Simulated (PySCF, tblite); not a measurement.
**C6H12B2NP: geometry, infrared bands and NMR shifts**

Aim: predict the infrared bands and NMR shifts of C6H12B2NP (`C#CB(NBP)C1CCC1`).

Computed with tblite 0.8.0 and PySCF 2.14.0, with density-fitted response routines of our own, on a single molecule in the gas phase. Atoms count from 0, in the outputs and in this text.

**1. Starting geometry**

22 atoms, charge 0, multiplicity 1; geometry from: force field or distance geometry start.

Bonds of the start (Å): C0–C1 1.21, C1–B2 1.56, B2–N3 1.52, N3–B4 1.52, B4–P5 1.91, B2–C6 1.57, C6–C7 1.50, C7–C8 1.52, C8–C9 1.52, C9–C6 1.50, C0–H10 1.07, N3–H11 1.06, B4–H12 1.18, P5–H13 1.47, P5–H14 1.44, C6–H15 1.12, C7–H16 1.09, C7–H17 1.14, C8–H18 1.10, C8–H19 1.10, C9–H20 1.12, C9–H21 1.09.

**2. Relaxing the molecule with GFN2-xTB**

Job settings and geometry (Å):

```
{"job": {"kind": "relax", "xc": "GFN2-xTB", "basis": "xTB"}, "charge": 0, "multiplicity": 1}
C      0.563100     2.987300     0.279200
C      0.407500     1.813000     0.504900
B      0.254000     0.298600     0.828800
N      1.440600    -0.530800     1.282200
B      2.526900    -0.473000     0.223600
P      3.664500    -2.001400     0.034400
C     -1.034600    -0.442200     0.323000
C     -1.289900    -0.454500    -1.156200
C     -2.728500    -0.065800    -0.855700
C     -2.307800     0.320000     0.554700
H      0.659200     4.028100     0.067700
H      1.862600    -0.113500     2.165200
H      2.598500     0.493700    -0.454900
H      5.051700    -1.617200    -0.274000
H      3.101200    -2.840300    -0.994400
H     -1.095900    -1.446300     0.806600
H     -0.789700     0.327500    -1.732800
H     -1.253800    -1.482800    -1.635600
H     -3.052600     0.811500    -1.433500
H     -3.454400    -0.895700    -0.894200
H     -2.969100    -0.100100     1.359300
H     -2.163800     1.403300     0.600200
```

Command:

```console
OMP_NUM_THREADS=1 python probes_run.py task.json out
```

One launch serves the whole session: the jobs run in the order shown.

The log of the run:

```text
step      E/eV     max force
  0    -727.28268    2.877
  1    -727.71174    1.722
  2    -727.94187    4.806
  3    -728.22105    2.463
  4    -728.45009    1.676
  5    -728.69106    1.020
  6    -728.75819    0.969
  7    -728.91269    0.944
  8    -728.99686    0.827
  9    -729.12843    0.937
 10    -729.24383    0.828
 11    -729.31279    0.912
 12    -729.36730    0.826
 13    -729.39473    0.485
 14    -729.43100    0.520
 15    -729.45496    0.507
 16    -729.49952    0.658
 17    -729.53323    0.515
 18    -729.55882    0.352
 19    -729.57554    0.367
 20    -729.59367    0.429
 21    -729.60949    0.595
 22    -729.62251    0.300
 23    -729.63337    0.273
 24    -729.64159    0.297
 25    -729.65389    0.281
 26    -729.66634    0.247
 27    -729.67959    0.217
 28    -729.69123    0.264
 29    -729.70245    0.256
 30    -729.71513    0.275
 31    -729.73061    0.345
 32    -729.74739    0.286
 33    -729.76217    0.254
 34    -729.77345    0.254
 35    -729.78510    0.275
 36    -729.79961    0.339
 37    -729.81320    0.401
 38    -729.80214    0.825
 39    -729.82898    0.254
 40    -729.83362    0.349
 41    -729.84245    0.203
 42    -729.85810    0.418
 43    -729.86526    0.340
 44    -729.87717    0.267
 45    -729.88329    0.276
 46    -729.89264    0.369
 47    -729.90497    0.332
 48    -729.92029    0.416
 49    -729.93537    0.292
 50    -729.95326    0.223
 51    -729.96198    0.173
 52    -729.96988    0.195
 53    -729.97484    0.151
 54    -729.97898    0.152
 55    -729.98197    0.149
 56    -729.98620    0.189
 57    -729.99112    0.219
 58    -729.99633    0.199
 59    -730.00072    0.157
 60    -730.00453    0.136
 61    -730.00791    0.168
 62    -730.01120    0.190
 63    -730.01426    0.146
 64    -730.01717    0.113
 65    -730.01970    0.110
 66    -730.02191    0.154
 67    -730.02390    0.138
 68    -730.02575    0.076
 69    -730.02731    0.067
 70    -730.02856    0.104
 71    -730.02969    0.118
 72    -730.03082    0.098
 73    -730.03183    0.081
 74    -730.03255    0.054
 75    -730.03299    0.042
 76    -730.03332    0.035
 77    -730.03363    0.040
 78    -730.03390    0.038
 79    -730.03415    0.030
 80    -730.03438    0.033
 81    -730.03465    0.032
 82    -730.03496    0.041
 83    -730.03530    0.038
 84    -730.03567    0.043
 85    -730.03611    0.049
 86    -730.03667    0.041
 87    -730.03733    0.055
 88    -730.03806    0.060
 89    -730.03885    0.061
 90    -730.03964    0.066
 91    -730.04037    0.066
 92    -730.04098    0.053
 93    -730.04153    0.050
 94    -730.04212    0.047
 95    -730.04275    0.055
 96    -730.04336    0.051
 97    -730.04392    0.064
 98    -730.04444    0.062
 99    -730.04490    0.045
100    -730.04524    0.036
101    -730.04545    0.028
102    -730.04558    0.031
103    -730.04569    0.028
104    -730.04580    0.047
105    -730.04589    0.083
106    -730.04601    0.022
107    -730.04611    0.040
108    -730.04616    0.030
109    -730.04621    0.017
110    -730.04624    0.020
111    -730.04629    0.027
112    -730.04637    0.029
113    -730.04645    0.020
114    -730.04652    0.015
115    -730.04657    0.021
116    -730.04662    0.026
117    -730.04668    0.023
118    -730.04674    0.019
119    -730.04680    0.016
120    -730.04686    0.021
121    -730.04693    0.022
122    -730.04699    0.020
123    -730.04705    0.018
124    -730.04710    0.015
125    -730.04714    0.013
126    -730.04719    0.018
127    -730.04725    0.018
128    -730.04731    0.016
129    -730.04736    0.017
130    -730.04741    0.015
131    -730.04746    0.016
132    -730.04751    0.018
133    -730.04757    0.015
134    -730.04761    0.013
135    -730.04765    0.018
136    -730.04767    0.012
137    -730.04769    0.010
```

The steps of the relaxation: (not every step is listed)

```
step  energy from step 0 (eV)  largest force (eV/Å)
   0                   0.0000                2.8765
   1                  -0.4291                1.7217
   2                  -0.6592                4.8065
   3                  -0.9384                2.4633
   4                  -1.1674                1.6759
   5                  -1.4084                1.0199
   6                  -1.4755                0.9687
   7                  -1.6300                0.9445
   8                  -1.7142                0.8265
  20                  -2.3110                0.4290
  32                  -2.4647                0.2858
  44                  -2.5945                0.2668
  56                  -2.7035                0.1894
  68                  -2.7431                0.0763
  80                  -2.7517                0.0327
  92                  -2.7583                0.0535
 104                  -2.7631                0.0474
 116                  -2.7639                0.0264
 128                  -2.7646                0.0155
 132                  -2.7648                0.0184
 133                  -2.7649                0.0153
 134                  -2.7649                0.0130
 135                  -2.7650                0.0182
 136                  -2.7650                0.0124
 137                  -2.7650                0.0099
```

Distances of close pairs at the start and the end, largest changes first:

```csv
bond,before (Å),after (Å),change (Å)
N3–B4,1.518,1.406,-0.112
B2–N3,1.517,1.424,-0.094
P5–H13,1.472,1.381,-0.091
P5–H14,1.442,1.386,-0.056
C6–C7,1.501,1.556,+0.055
N3–H11,1.064,1.014,-0.050
C7–H17,1.135,1.089,-0.046
C1–B2,1.556,1.513,-0.043
```

The final coordinates are the input of the step that follows.

**3. Harmonic vibrations with GFN2-xTB**

Job settings and geometry (Å):

```
{"job": {"kind": "ir", "xc": "GFN2-xTB", "basis": "xTB"}, "charge": 0, "multiplicity": 1}
C      0.660570     2.954097     0.269817
C      0.563634     1.755156     0.327915
B      0.366772     0.256439     0.394326
N      1.488538    -0.619424     0.424377
B      2.858378    -0.304055     0.422056
P      4.150701    -1.691082     0.546083
C     -1.090290    -0.368444     0.349142
C     -1.611841    -0.679622    -1.083321
C     -2.943415    -0.001998    -0.738373
C     -2.328981     0.529614     0.563514
H      0.763882     3.999877     0.219326
H      1.251950    -1.604917     0.449641
H      3.194257     0.816925     0.433830
H      5.025500    -1.225279    -0.415588
H      3.548178    -2.606614    -0.301597
H     -1.163748    -1.268721     0.966267
H     -1.058053    -0.152936    -1.858998
H     -1.665313    -1.734998    -1.345591
H     -3.282704     0.753551    -1.444269
H     -3.751276    -0.712403    -0.571041
H     -2.898751     0.334075     1.470357
H     -2.088402     1.590144     0.520493
```

The log of the run:

```text
mode    cm-1     km/mol
  1      -5.1      0.07
  2      51.3      0.43
  3      68.3      0.76
  4      83.9      0.28
  5      94.3      4.95
  6     111.7      0.63
  7     155.2      1.82
  8     191.0      7.47
  9     222.5      2.75
 10     245.1      1.31
 11     292.9      0.45
 12     336.6      0.40
 13     500.2      1.56
 14     534.2     26.86
 15     579.2     57.43
 16     611.7      6.66
 17     654.4      9.97
 18     677.6     28.70
 19     701.3     29.41
 20     736.4     22.80
 21     757.0     96.96
 22     795.5     19.02
 23     819.2      1.48
 24     821.6      0.96
 25     833.7     13.30
 26     955.8     19.25
 27     996.8      1.78
 28    1019.3     47.68
 29    1033.0     21.59
 30    1043.6      4.35
 31    1058.0      2.03
 32    1087.8     11.95
 33    1137.0     73.18
 34    1145.5     44.30
 35    1185.8     28.97
 36    1187.8      0.96
 37    1201.8     16.02
 38    1227.9      1.69
 39    1249.6     22.06
 40    1251.7     12.22
 41    1264.9      0.15
 42    1275.5     99.87
 43    1310.1     58.05
 44    1369.1    937.35
 45    1475.3      0.23
 46    1479.3      0.45
 47    1497.0      0.12
 48    2208.1     44.11
 49    2292.3    130.02
 50    2395.7    151.43
 51    2644.2     89.08
 52    2933.8     43.29
 53    2985.3     13.03
 54    2994.5     24.62
 55    3003.6     22.95
 56    3009.7     97.36
 57    3012.7     78.99
 58    3017.8     69.82
 59    3360.7      0.71
 60    3382.7      2.25
```

The strongest bands and the atoms that carry them (share of the mass-weighted mode):

```csv
cm⁻¹,km/mol,atoms
757,97.0,"H13 28 %, B4 22 %, H12 18 %"
1276,99.9,"H11 25 %, B2 23 %, H21 11 %"
1369,937.4,"N3 46 %, H11 24 %, B4 16 %, B2 11 %"
2292,130.0,"H14 69 %, H13 28 %"
2396,151.4,"H13 69 %, H14 27 %"
2644,89.1,H12 92 %
3010,97.4,"H20 29 %, H18 26 %, H16 25 %"
3013,79.0,"H19 60 %, H18 24 %"
```

**4. NMR shieldings: PBE0/pcSseg-1**

Same as in step 3 but for these lines:

```diff
@@ -1,2 +1,2 @@
-{"job": {"kind": "ir", "xc": "GFN2-xTB", "basis": "xTB"}, "charge": 0, "multiplicity": 1}
+{"job": {"kind": "nmr", "xc": "PBE0", "basis": "pcSseg-1"}, "charge": 0, "multiplicity": 1}
 C      0.660570     2.954097     0.269817
```

Method: GIAO PBE0/pcSseg-1 NMR shielding, non-relativistic, gas phase.

The log of the run:

```text
coarse grid: 18816 points
cycle   1  E = -680.9136861142  dE =  1.219e+00  |g| = 5.216e-01  |ddm| = 4.258e+00
cycle   2  E = -680.8815413032  dE =  3.214e-02  |g| = 6.448e-01  |ddm| = 1.126e+00
cycle   3  E = -680.9791716107  dE = -9.763e-02  |g| = 1.861e-01  |ddm| = 6.425e-01
cycle   4  E = -680.9873899087  dE = -8.218e-03  |g| = 5.734e-02  |ddm| = 1.613e-01
cycle   5  E = -680.9881464402  dE = -7.565e-04  |g| = 1.585e-02  |ddm| = 4.880e-02
cycle   6  E = -680.9882049341  dE = -5.849e-05  |g| = 4.492e-03  |ddm| = 1.783e-02
cycle   7  E = -680.9882091819  dE = -4.248e-06  |g| = 1.296e-03  |ddm| = 4.164e-03
final grid: 177048 points
cycle   8  E = -681.0454932420  dE = -5.652e-05  |g| = 9.814e-03  |ddm| = 4.254e-02
cycle   9  E = -681.0454805538  dE =  1.269e-05  |g| = 1.225e-02  |ddm| = 1.954e-02
cycle  10  E = -681.0455178698  dE = -3.732e-05  |g| = 1.118e-03  |ddm| = 1.093e-02
cycle  11  E = -681.0455180818  dE = -2.120e-07  |g| = 6.466e-04  |ddm| = 1.259e-03
cycle  12  E = -681.0455181814  dE = -9.960e-08  |g| = 1.731e-04  |ddm| = 5.251e-04
cycle  13  E = -681.0455181889  dE = -7.474e-09  |g| = 3.860e-05  |ddm| = 1.765e-04
cycle  14  E = -681.0455181892  dE = -3.138e-10  |g| = 1.475e-05  |ddm| = 4.182e-05
converged SCF energy = -681.0455181892

GIAO shielding tensors (ppm)
atom      isotropic    diamagn.    paramagn.     s11        s22        s33       span
  0 C       73.079     262.607    -189.528      6.034     13.784    199.418    193.384
  1 C       94.640     257.863    -163.223     -8.467      0.802    291.586    300.053
  2 B       58.638     191.321    -132.683     14.147     57.370    104.398     90.251
  3 N       78.254     322.777    -244.523    -78.357    101.951    211.168    289.526
  4 B       42.634     193.880    -151.246    -27.151     35.826    119.228    146.380
  5 P      547.031     966.365    -419.334    494.625    520.998    625.469    130.844
  6 C      157.636     251.303     -93.667    140.770    164.092    168.048     27.278
  7 C      163.167     247.611     -84.444    144.295    160.742    184.464     40.169
  8 C      166.102     254.191     -88.088    152.423    164.691    181.192     28.769
  9 C      162.848     248.789     -85.942    152.304    156.723    179.516     27.212
 10 H       28.595      34.220      -5.625     24.276     25.239     36.271     11.995
 11 H       25.081      35.044      -9.963     20.552     23.736     30.955     10.404
 12 H       24.817      30.163      -5.346     20.341     23.998     30.114      9.773
 13 H       29.669      29.136       0.534     25.108     26.958     36.942     11.835
 14 H       30.021      30.599      -0.578     25.064     28.640     36.357     11.294
 15 H       29.534      33.780      -4.246     26.228     29.431     32.944      6.716
 16 H       29.757      31.842      -2.085     26.913     29.093     33.264      6.351
 17 H       29.595      31.172      -1.577     25.823     27.448     35.513      9.690
 18 H       29.684      29.820      -0.135     26.066     26.867     36.119     10.054
 19 H       29.419      30.034      -0.615     26.385     27.037     34.835      8.451
 20 H       29.660      30.159      -0.499     26.230     26.930     35.819      9.589
 21 H       28.874      31.228      -2.354     25.409     28.406     32.807      7.398
```

It took 99 s on 1 thread of Arm Neoverse N1, shared host; peak memory 1.1 GiB.

The references, computed at this level on geometries of the same kind, shield at (ppm): 1H TMS 31.72, 13C TMS 186.9, 15N NH3 267.7, 31P H3PO4 318.4, 11B BF3·OEt2 100.1. Their shielding less the atom's gives the shift. The references are single molecules in the gas phase, so shifts against H2O, NH3, PH3, H3PO4 or CFCl3 are not on the usual liquid scales and can be off by tens of ppm. Atoms listed in one row are averaged.

| atoms | environment | σ (ppm) | δ (ppm) | δ scaled to CDCl3 |
| --- | --- | --- | --- | --- |
| C0 | terminal alkyne carbon | 73.1 | 113.8 | 109.2 |
| C1 | alkyne carbon | 94.6 | 92.3 | 88.2 |
| C6 | sp3 CH bonded to B | 157.6 | 29.3 | 26.7 |
| C7, C9 | sp3 CH2 in a ring | 163.0 | 23.9 | 21.4 |
| C8 | sp3 CH2 in a ring | 166.1 | 20.8 | 18.4 |
| H12 | hydrogen on a boron bonded to N, P | 24.82 | 6.90 | – |
| H11 | hydrogen on a nitrogen bonded to 2 B | 25.08 | 6.64 | – |
| H10 | hydrogen on a terminal alkyne carbon | 28.59 | 3.12 | 3.05 |
| H16, H21 | hydrogen on an sp3 CH2 in a ring | 29.32 | 2.40 | 2.37 |
| H19 | hydrogen on an sp3 CH2 in a ring | 29.42 | 2.30 | 2.27 |
| H15 | hydrogen on an sp3 CH bonded to B | 29.53 | 2.18 | 2.16 |
| H17, H20 | hydrogen on an sp3 CH2 in a ring | 29.63 | 2.09 | 2.08 |
| H18 | hydrogen on an sp3 CH2 in a ring | 29.68 | 2.03 | 2.02 |
| H13, H14 | hydrogen on a phosphorus bonded to B | 29.84 | 1.87 | – |
| B4 | boron bonded to N, P, H | 42.6 | 57.4 | – |
| B2 | boron bonded to 2 C, N | 58.6 | 41.4 | – |
| N3 | nitrogen bonded to 2 B, H | 78.3 | 189.5 | – |
| P5 | phosphorus bonded to B, 2 H | 547.0 | -228.7 | – |

The scaled column applies a straight-line fit of computed shieldings to shifts measured in CDCl3 (root-mean-square error 0.16 ppm for H, 1.9 ppm for C).

The run also stored atomic charges by several schemes (e):

| atoms | Mulliken | IAO | Hirshfeld | ESP fit |
| --- | --- | --- | --- | --- |
| C0 | -0.26 | -0.19 | -0.07 | -0.44 |
| C1 | -0.02 | -0.13 | -0.10 | 0.07 |
| B2 | 0.66 | 0.28 | 0.20 | 0.07 |
| N3 | -0.50 | -0.41 | -0.21 | -0.54 |
| B4 | 0.13 | -0.02 | 0.10 | 0.37 |
| P5 | -0.15 | 0.07 | -0.01 | -0.37 |
| C6 | -0.53 | -0.25 | -0.10 | 0.24 |
| C7, C9 | -0.18 | -0.25 | -0.07 | -0.26 |
| C8 | -0.22 | -0.26 | -0.07 | 0.08 |

Mayer bond orders: C0–C1 2.51, C1–B2 0.96, B2–N3 1.17, N3–B4 1.22, B4–P5 1.09, B2–C6 0.90, C6–C7 1.01, C7–C8 1.05, C8–C9 1.05, C9–C6 1.04.

Ring of atoms C6, C7, C8, C9: NICS(0) 1.7, NICS(1) 0.5, NICS(1)zz 5.5 ppm (means of both faces).

**5. Results**

| quantity | value |
| --- | --- |
| strongest single infrared mode (GFN2-xTB) | 1369 cm⁻¹, 937 km/mol |
| zero-point energy (GFN2-xTB) | 106.6 kcal/mol |
| 13C shifts against TMS (PBE0/pcSseg-1, means over atoms taken as alike) | 113.8, 92.3, 29.3, 23.9, 20.8 ppm |
| 1H shifts against TMS (PBE0/pcSseg-1, means over atoms taken as alike) | 6.90, 6.64, 3.12, 2.40, 2.30, 2.18, 2.09, 2.03, 1.87 ppm |
| 11B shifts against BF3·OEt2 (PBE0/pcSseg-1) | 57.4, 41.4 ppm |
| 15N shifts against NH3 (PBE0/pcSseg-1) | 189.5 ppm |
| 31P shifts against H3PO4 (PBE0/pcSseg-1) | -228.7 ppm |

In words: Relaxing lowered the energy by 2.765 eV in 137 steps; the close pair that moved most is N3–B4, from 1.518 to 1.406 Å. The lowest mode is slightly imaginary (5i cm⁻¹), a soft motion within the noise of the Hessian, so the minimum is not strictly shown. The strongest single mode, at 1369 cm⁻¹, is carried by N3, H11, B4, B2. GFN2-xTB is a fitted tight-binding method: band positions and strengths are rough. Its intensities can rank the bands wrongly.
